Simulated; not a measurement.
**Cs2Pt (100): surface energy and levels**

Computed with an electronic-structure code (DFT PBEsol, scalar-relativistic, plane waves, PAW, unless a step's input says otherwise).

## (1) The structure to begin with

Symmetry: P6_3/mmc, No. 194, hexagonal system. Conventional cell: a = 5.807 Å, b = 5.807 Å, c = 7.897 Å, α = 90.00°, β = 90.00°, γ = 120.00°. Cs (site symmetry -6m2) is surrounded by 3 Pt at 3.35 Å. Around Cs (site symmetry -3m) lie 8 Cs at 3.89 to 3.95 Å and 6 Pt at 3.89 Å. Pt (site symmetry -6m2) has 3 Cs at 3.35 Å as nearest neighbours.

As a file:

```
CELL_PARAMETERS angstrom
5.80714 0.00000 0.00000
-2.90357 5.02913 0.00000
0.00000 0.00000 7.89729
ATOMIC_POSITIONS crystal
Cs 0.66667 0.33333 0.25000
Cs 0.33333 0.66667 0.75000
Cs 0.00000 0.00000 0.00000
Cs 0.00000 0.00000 0.50000
Pt 0.66667 0.33333 0.75000
Pt 0.33333 0.66667 0.25000
```

Source of the structure: the Materials Project (structure only). Such an entry need not be the stable form.

(A quick probe on a coarse mesh, which set the mesh and smearing, is not shown.)

## (3) Full relaxation

input.yaml

```yaml
crystal:
  lattice:
    - [5.8071442682, 0.0, 0.0]
    - [-2.9035721341, 5.0291344598, 0.0]
    - [0.0, 0.0, 7.8972886791]
  atoms:
    - { symbol: Cs, position: [0.6666666667, 0.3333333333, 0.25] }
    - { symbol: Cs, position: [0.3333333333, 0.6666666667, 0.75] }
    - { symbol: Cs, position: [0.0, 0.0, 0.0] }
    - { symbol: Cs, position: [0.0, 0.0, 0.5] }
    - { symbol: Pt, position: [0.6666666667, 0.3333333333, 0.75] }
    - { symbol: Pt, position: [0.3333333333, 0.6666666667, 0.25] }
basis:
  ecutwfc: 420
kpoints:
  mp_grid: { grid: [6, 6, 4] }
hamiltonian:
  xc: pbesol
scf:
  occupations: { method: gaussian, width: 0.02 }
output:
  forces: true
  stress: true
  eigenvalues: true
  write_density: true
  write_potential: true
  elf: true
  volumetric_format: npy
relax:
  adjacent_minimum: "off"
  f_tol: 0.005
  max_steps: 80
  cell: { stress_tol: 0.05 }
```

Command:

```
> dft run input.yaml --threads 4 --pin off --max-ram 10240MiB --backend cpu --events-out ev --progress --plain --runs-dir out
```

What time and memory should one allow on 4 threads of Intel Xeon Platinum 8488C (Sapphire Rapids), shared host?

About 67 s, with a peak of 0.83 GiB.
